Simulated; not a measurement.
**CH4OZn (SMILES [CH3][Zn][OH]): revPBE/cc-pVDZ**

What is the vertical ionisation energy of CH4OZn at revPBE/cc-pVDZ? 

Program for the calculation: unnamed code.

41 further runs of the same task are left out: 41 set aside as unsound or not needed. Runs told in other sessions of the task aren't counted.

**1. Starting point**

The species is CH4OZn (7 atoms), meant as a singlet with charge 0. SMILES: `[CH3][Zn][OH]`. Geometry: relaxed at PBE0-D4/def2-TZVP.

Bond lengths: C1–Zn2 1.920 Å, Zn2–O3 1.780 Å, C1–H4 1.092 Å, C1–H5 1.092 Å, C1–H6 1.092 Å, O3–H7 0.958 Å. Angles: C1–Zn2–O3 176.0°, Zn2–C1–H4 110.6°, Zn2–C1–H5 110.6°, Zn2–C1–H6 110.6°, Zn2–O3–H7 117.0°, H4–C1–H5 108.4°, H4–C1–H6 108.3°, H5–C1–H6 108.3°.

**2. The energy at revPBE/cc-pVDZ**

input.yaml

```yaml
crystal:
  periodic: [false, false, false]
  atoms:
    - {symbol: C, position_ang: [-0.984000, 0.656300, -0.330100]}
    - {symbol: Zn, position_ang: [0.573500, -0.400800, 0.047300]}
    - {symbol: O, position_ang: [2.028700, -1.399800, 0.276400]}
    - {symbol: H, position_ang: [-1.755800, 0.047700, -0.805700]}
    - {symbol: H, position_ang: [-0.734800, 1.481900, -0.999900]}
    - {symbol: H, position_ang: [-1.397000, 1.075000, 0.590000]}
    - {symbol: H, position_ang: [2.330400, -1.528500, 1.176300]}
basis:
  gaussian: {orbitals: cc-pVDZ}
hamiltonian: {xc: {name: revPBE}}
accuracy: high
output: {orbitals: {seedname: orbitals}}
```

The run is started by

```console
dft run input.yaml --threads 1 --pin off --max-ram 3480MiB --events-out events.jsonl --progress --plain --runs-dir runs
```

What it wrote:

```text
Warning: RAYON_NUM_THREADS=1 ignored (pool sized by the plan → 1); use --threads N
Functional definition: revPBE
  name "revPBE"
  parameter kappa = 1.245
  parameter beta = 0.06672455060314922
  exchange = pbe_x(kappa = kappa, mu = beta*pi^2/3)
  correlation = pbe_c(beta = beta)
2067 factors; integrals over basis functions are off by at most 1.0e-8 eV
mean field evaluation 1: about -51550.3089 eV, gradient 9.6e1 eV
mean field evaluation 2: about -51440.3972 eV, gradient 2.4e2 eV
mean field evaluation 4: about -51565.8354 eV, gradient 2.0e1 eV
mean field evaluation 8: about -51566.5105 eV, gradient 4.0e-1 eV
mean field evaluation 16: about -51566.5092 eV, gradient 3.7e-5 eV
mean field -51566.50915591 eV, -1895.0342584446 hartree, gradient 9.1e-8 eV, S^2 0.000000; 0 other end points of the search recorded, 0 dependent functions left out
reference -51566.50916146 eV, -1895.0342586483 hartree; 24, 24 occupied and 67, 67 virtual orbitals, 2067 factors
Total energy: -51566.50916146 eV, -1895.0342586483 hartree
```

It took 9.9 s on 1 thread of Arm Neoverse V2, shared host; peak memory 0.24 GiB.

**3. The doublet cation**

job.yaml

```yaml
crystal:
  periodic: [false, false, false]
  atoms:
    - {symbol: C, position_ang: [-0.984000, 0.656300, -0.330100]}
    - {symbol: Zn, position_ang: [0.573500, -0.400800, 0.047300]}
    - {symbol: O, position_ang: [2.028700, -1.399800, 0.276400]}
    - {symbol: H, position_ang: [-1.755800, 0.047700, -0.805700]}
    - {symbol: H, position_ang: [-0.734800, 1.481900, -0.999900]}
    - {symbol: H, position_ang: [-1.397000, 1.075000, 0.590000]}
    - {symbol: H, position_ang: [2.330400, -1.528500, 1.176300]}
basis:
  gaussian:
    orbitals: cc-pVDZ
total_charge: 1
magnetization:
  spin_polarized: true
  initial_magnetization: 1
hamiltonian:
  xc: {name: revPBE}
accuracy: high
output:
  orbitals: {seedname: orbitals}
```

The run is started by

```console
dft run job.yaml --threads 1 --pin off --max-ram 3480MiB --events-out events.jsonl --progress --plain --runs-dir runs
```

What it wrote:

```text
Warning: RAYON_NUM_THREADS=1 ignored (pool sized by the plan → 1); use --threads N
[... 6 set-up lines as earlier in the session ...]
2067 factors; integrals over basis functions are off by at most 1.0e-8 eV
mean field evaluation 1: about -51512.5453 eV, gradient 1.1e2 eV
mean field evaluation 2: about -51289.1639 eV, gradient 2.5e2 eV
mean field evaluation 4: about -51509.4996 eV, gradient 1.0e2 eV
mean field evaluation 8: about -51554.9085 eV, gradient 1.7e1 eV
mean field evaluation 16: about -51556.4525 eV, gradient 5.4e0 eV
mean field evaluation 32: about -51556.6085 eV, gradient 2.7e0 eV
mean field -51556.65430761 eV, -1894.6720994492 hartree, gradient 1.2e-8 eV, S^2 0.754967; 8 other end points of the search recorded, 0 dependent functions left out
reference -51556.65431362 eV, -1894.6720996703 hartree; 24, 23 occupied and 67, 68 virtual orbitals, 2067 factors
Total energy: -51556.65431362 eV, -1894.6720996703 hartree
```

It took 32 s on 1 thread of Arm Neoverse V2, shared host; peak memory 0.31 GiB.

**4. Results**

At revPBE/cc-pVDZ:

```
                                          quantity           value
                      singlet CH4OZn: total energy  -1895.03426 Eh
                       singlet CH4OZn: HOMO energy        -6.00 eV
                       singlet CH4OZn: LUMO energy        -0.98 eV
                     singlet CH4OZn: HOMO–LUMO gap         5.03 eV
                      doublet cation: total energy  -1894.67210 Eh
doublet cation: HOMO energy (highest over α and β)       -13.45 eV
 doublet cation: LUMO energy (lowest over α and β)       -13.33 eV
                              doublet cation: ⟨S²⟩           0.755
vertical ionisation energy (to the doublet cation)        9.855 eV
```

**Reading.** Removing an electron at fixed nuclei costs 9.85 eV (951 kJ/mol). −ε(HOMO) before ionisation, 6.00 eV, is 3.85 eV below this ionisation energy.
